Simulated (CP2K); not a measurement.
# A workflow on C3H8SSi (SMILES CC1[SiH2]CS1)

Wanted: a series of 8 runs (PM6) of C3H8SSi. 

The results are computed with CP2K 2026.2.

2 further runs of the same task are left out: 1 that didn't finish, 1 set aside as unsound or not needed.

## Step 1: Starting point

The species is C3H8SSi (13 atoms), meant as a singlet with charge 0. SMILES: `CC1[SiH2]CS1`. The run starts from this shape.

Bond lengths: C1–C2 1.480 Å, C2–Si3 1.869 Å, Si3–C4 1.862 Å, C2–S5 1.859 Å, C4–S5 1.856 Å, C1–H6 1.161 Å, C1–H7 1.053 Å, C1–H8 1.118 Å, C2–H9 0.968 Å, Si3–H10 1.539 Å, Si3–H11 1.475 Å, C4–H12 1.116 Å, C4–H13 1.007 Å. Some angles: C1–C2–Si3 115.0°, C1–C2–S5 114.3°, Si3–C2–S5 88.1°, C2–Si3–C4 85.5°, Si3–C4–S5 88.4°, C2–S5–C4 86.0°, C1–C2–H9 112.1°, Si3–C2–H9 113.3°, S5–C2–H9 112.0°, C2–C1–H6 108.9°.

## Step 2: A geometry optimisation at PM6 (held atoms (9, 2), held value 0.9678 angstrom, restraint k 0.5 a.u.) (run 1)

File gas.inp:

```
&GLOBAL
    PROJECT_NAME gas
    RUN_TYPE GEO_OPT
    PRINT_LEVEL LOW
&END GLOBAL

&FORCE_EVAL
    METHOD QUICKSTEP
    &DFT
        &QS
            METHOD PM6
            EPS_DEFAULT 1.0E-10
            &SE
                &COULOMB
                    CUTOFF [angstrom] 50
                    RC_RANGE [angstrom] 0
                &END COULOMB
                &EXCHANGE
                    CUTOFF [angstrom] 50
                    RC_RANGE [angstrom] 0
                &END EXCHANGE
            &END SE
        &END QS
        &POISSON
            PERIODIC NONE
            POISSON_SOLVER ANALYTIC
        &END POISSON
        &SCF
            SCF_GUESS ATOMIC
            EPS_SCF 1.0E-06
            MAX_SCF 100
            ADDED_MOS 2
            &DIAGONALIZATION
                ALGORITHM STANDARD
            &END DIAGONALIZATION
            &MIXING
                METHOD DIRECT_P_MIXING
                ALPHA 0.4
            &END MIXING
        &END SCF
        # extra output
        &PRINT
            &MOMENTS
                PERIODIC F
                REFERENCE COM
                MAX_MOMENT 1
            &END MOMENTS
            &MULLIKEN OFF
            &END MULLIKEN
            &HIRSHFELD OFF
            &END HIRSHFELD
        &END PRINT
    &END DFT
    # atoms, cell and kinds
    &SUBSYS
        &CELL
            ABC 16.9 15.8 15.8
            PERIODIC NONE
        &END CELL
        &COORD
            C     -1.565016    -0.377304     0.621742
            C     -0.255716     0.158796     1.057042
            Si     1.227584    -0.580504     0.193742
            C      1.015484     0.799296    -1.039158
            S      0.192784     1.793896     0.293942
            H     -2.408216     0.300896     1.043142
            H     -1.756716    -1.357104     0.957542
            H     -1.706316    -0.304404    -0.484858
            H     -0.169700     0.173500     2.020900
            H      2.531184    -0.438304     0.999842
            H      1.050884    -1.960004    -0.298358
            H      0.256984     0.534296    -1.813358
            H      1.789384     1.253296    -1.495658
        &END COORD
        &TOPOLOGY
            &CENTER_COORDINATES
            &END CENTER_COORDINATES
        &END TOPOLOGY
        &COLVAR
            &DISTANCE
                ATOMS 9 2
            &END DISTANCE
        &END COLVAR
    &END SUBSYS
&END FORCE_EVAL

&MOTION
    &GEO_OPT
        OPTIMIZER BFGS
        MAX_ITER 100
        MAX_FORCE 0.001
        RMS_FORCE 6.7E-04
    &END GEO_OPT
    &CONSTRAINT
        &COLLECTIVE
            COLVAR 1
            INTERMOLECULAR T
            TARGET [angstrom] 0.9678
            &RESTRAINT
                K 0.5
            &END RESTRAINT
        &END COLLECTIVE
    &END CONSTRAINT
    &PRINT
        &TRAJECTORY
            &EACH
                GEO_OPT 1
            &END EACH
        &END TRAJECTORY
        &FORCES ON
            &EACH
                GEO_OPT 1
            &END EACH
        &END FORCES
        &RESTART OFF
        &END RESTART
        &RESTART_HISTORY OFF
        &END RESTART_HISTORY
    &END PRINT
&END MOTION
```

On the command line:

```console
$ OMP_NUM_THREADS=1 cp2k.psmp gas.inp > gas.out
```

Standard output:

```text
CP2K| version string:                                       CP2K version 2026.2
[...]
 GLOBAL| Method name                                                        CP2K
[...]
 GLOBAL| Run type                                                        GEO_OPT
[...]
                             - Atoms:                                         13
[...]
                             - Spherical basis functions:                     38
[...]
 Number of electrons:                                                         30
[...]
     1 P_Mix/Diag. 0.40E+00    0.0     0.83665346       -18.8318008830 -1.88E+01
[...]
  *** SCF run converged in    23 steps ***
[...]
 ENERGY| Total FORCE_EVAL ( QS ) energy [hartree]            -26.577738279064917
[...]
 OPT| Step number                                                              0
[...]
 OPT| Total energy [hartree]                                      -26.5777382791
[...]
 OPT| Step number                                                             25
[...]
 OPT| Total energy [hartree]                                      -26.5987561473
[...]
    11 DIIS/Diag.  0.11E-06    0.0     0.00000047       -26.6005973470 -4.58E-12
  *** SCF run converged in    11 steps ***
  Core-core repulsion energy [eV]:                           2103.06304665504103
  Core Hamiltonian energy [eV]:                             -1123.94576586985295
  Two-electron integral energy [eV]:                        -3405.91269201754085
  Electronic energy [eV]:                                   -2826.90211187862315
  Total energy [eV]:                                         -723.83906522358222
  Atomic reference energy [eV]:                               723.63762677906686
  Heat of formation [kcal/mol]:                                -4.64528125297375
[...]
 ENERGY| Total FORCE_EVAL ( QS ) energy [hartree]            -26.598756817731058
[...]
```

It took 1.8 s on 1 thread of Intel Xeon 6975P-C (Granite Rapids), shared host; peak memory 0.19 GiB.

The path in brief:

```csv
step,energy from the first frame kept (eV)
1,0.0000
3,-0.1684
5,-0.1856
7,-0.2101
9,-0.2441
11,-0.2620
13,-0.2710
15,-0.2781
17,-0.2823
19,-0.2837
21,-0.2844
23,-0.2849
25,-0.2850
27,-0.2850
```

After the run. Bond lengths: C1–C2 1.517 Å, C2–Si3 1.902 Å, Si3–C4 1.872 Å, C2–S5 1.868 Å, C4–S5 1.834 Å, C1–H6 1.100 Å, C1–H7 1.100 Å, C1–H8 1.100 Å, C2–H9 1.000 Å, Si3–H10 1.472 Å, Si3–H11 1.471 Å, C4–H12 1.103 Å, C4–H13 1.103 Å. Some angles: C1–C2–Si3 117.9°, C1–C2–S5 110.0°, Si3–C2–S5 87.3°, C2–Si3–C4 90.6°, Si3–C4–S5 89.2°, C2–S5–C4 92.9°, C1–C2–H9 111.4°, Si3–C2–H9 117.1°, S5–C2–H9 110.2°, C2–C1–H6 111.1°.

## Step 3: A geometry optimisation at PM6 (held atoms (9, 2), held value 1.0475 angstrom, restraint k 0.5 a.u.) (run 2)

File calc.inp:

```
&GLOBAL
   PROJECT_NAME calc
   RUN_TYPE GEO_OPT
   PRINT_LEVEL LOW
&END GLOBAL

&FORCE_EVAL
   METHOD Quickstep
   &DFT
      CHARGE 0
      MULTIPLICITY 1
      ! Quickstep
      &QS
         METHOD PM6
         EPS_DEFAULT 1.0E-10
         &SE
            &COULOMB
               CUTOFF [angstrom] 50
               RC_RANGE [angstrom] 0
            &END COULOMB
            &EXCHANGE
               CUTOFF [angstrom] 50
               RC_RANGE [angstrom] 0
            &END EXCHANGE
         &END SE
      &END QS
      &POISSON
         PERIODIC NONE
         POISSON_SOLVER ANALYTIC
      &END POISSON
      ! self-consistent field
      &SCF
         SCF_GUESS ATOMIC
         EPS_SCF 1.0E-06
         MAX_SCF 100
         ADDED_MOS 2
         &DIAGONALIZATION
            ALGORITHM STANDARD
         &END DIAGONALIZATION
         &MIXING
            METHOD DIRECT_P_MIXING
            ALPHA 0.4
         &END MIXING
      &END SCF
      &PRINT
         &MOMENTS
            PERIODIC F
            REFERENCE COM
            MAX_MOMENT 1
         &END MOMENTS
         &MULLIKEN OFF
         &END MULLIKEN
         &HIRSHFELD OFF
         &END HIRSHFELD
      &END PRINT
   &END DFT
   &SUBSYS
      &CELL
         ABC [angstrom] 16.9 15.8 15.9
         PERIODIC NONE
      &END CELL
      &COORD
         C     -1.572100    -0.378515     0.542367
         C     -0.262800     0.157585     0.977667
         Si     1.220500    -0.581715     0.114367
         C      1.008400     0.798085    -1.118533
         S      0.185700     1.792685     0.214567
         H     -2.415300     0.299685     0.963767
         H     -1.763800    -1.358315     0.878167
         H     -1.713400    -0.305615    -0.564233
         H     -0.169700     0.173500     2.020900
         H      2.524100    -0.439515     0.920467
         H      1.043800    -1.961215    -0.377733
         H      0.249900     0.533085    -1.892733
         H      1.782300     1.252085    -1.575033
      &END COORD
      &TOPOLOGY
         &CENTER_COORDINATES
         &END CENTER_COORDINATES
      &END TOPOLOGY
      &COLVAR
         &DISTANCE
            ATOMS 9 2
         &END DISTANCE
      &END COLVAR
   &END SUBSYS
&END FORCE_EVAL

! ionic moves
&MOTION
   &GEO_OPT
      OPTIMIZER BFGS
      MAX_ITER 100
      MAX_FORCE 0.001
      RMS_FORCE 6.7E-04
   &END GEO_OPT
   &CONSTRAINT
      &COLLECTIVE
         COLVAR 1
         INTERMOLECULAR T
         TARGET [angstrom] 1.0475
         &RESTRAINT
            K 0.5
         &END RESTRAINT
      &END COLLECTIVE
   &END CONSTRAINT
   ! extra output
   &PRINT
      &TRAJECTORY
         &EACH
            GEO_OPT 1
         &END EACH
      &END TRAJECTORY
      &FORCES ON
         &EACH
            GEO_OPT 1
         &END EACH
      &END FORCES
      &RESTART OFF
      &END RESTART
      &RESTART_HISTORY OFF
      &END RESTART_HISTORY
   &END PRINT
&END MOTION
```

On the command line:

```console
$ OMP_NUM_THREADS=1 cp2k.psmp -i calc.inp > calc.out 2>&1
```

Standard output:

```text
CP2K| version string:                                       CP2K version 2026.2
[...]
 GLOBAL| Method name                                                        CP2K
[...]
 GLOBAL| Run type                                                        GEO_OPT
[...]
                             - Atoms:                                         13
[...]
                             - Spherical basis functions:                     38
[...]
 Number of electrons:                                                         30
[...]
     1 P_Mix/Diag. 0.40E+00    0.0     0.83608022       -18.8815393866 -1.89E+01
[...]
  *** SCF run converged in    23 steps ***
[...]
 ENERGY| Total FORCE_EVAL ( QS ) energy [hartree]            -26.586904940709559
[...]
 OPT| Step number                                                              0
[...]
 OPT| Total energy [hartree]                                      -26.5869049407
[...]
 OPT| Step number                                                             25
[...]
 OPT| Total energy [hartree]                                      -26.6053065029
[...]
    11 DIIS/Diag.  0.11E-06    0.0     0.00000038       -26.6056623310 -2.98E-12
  *** SCF run converged in    11 steps ***
  Core-core repulsion energy [eV]:                           2099.58359850687566
  Core Hamiltonian energy [eV]:                             -1123.53228875406307
  Two-electron integral energy [eV]:                        -3400.05640040148774
  Electronic energy [eV]:                                   -2823.56048895480717
  Total energy [eV]:                                         -723.97689044793128
  Atomic reference energy [eV]:                               723.63762677906686
  Heat of formation [kcal/mol]:                                -7.82360668333444
[...]
 ENERGY| Total FORCE_EVAL ( QS ) energy [hartree]            -26.605307202918386
[...]
```

Wall time 1.9 s (1 thread of Intel Xeon 6975P-C (Granite Rapids), shared host); peak memory 0.19 GiB.

Steps, from the record of the run:

```csv
step,energy from the first frame kept (eV)
1,0.0000
3,-0.1148
5,-0.1330
7,-0.1616
9,-0.1978
11,-0.2158
13,-0.2242
15,-0.2324
17,-0.2371
19,-0.2390
21,-0.2399
23,-0.2405
25,-0.2407
27,-0.2407
```

After the run. Bond lengths: C1–C2 1.512 Å, C2–Si3 1.896 Å, Si3–C4 1.873 Å, C2–S5 1.862 Å, C4–S5 1.835 Å, C1–H6 1.100 Å, C1–H7 1.100 Å, C1–H8 1.100 Å, C2–H9 1.062 Å, Si3–H10 1.472 Å, Si3–H11 1.471 Å, C4–H12 1.103 Å, C4–H13 1.103 Å. Some angles: C1–C2–Si3 119.4°, C1–C2–S5 110.7°, Si3–C2–S5 87.6°, C2–Si3–C4 90.5°, Si3–C4–S5 89.1°, C2–S5–C4 92.8°, C1–C2–H9 110.7°, Si3–C2–H9 116.1°, S5–C2–H9 109.7°, C2–C1–H6 111.3°.

[end of part 1 of 2]
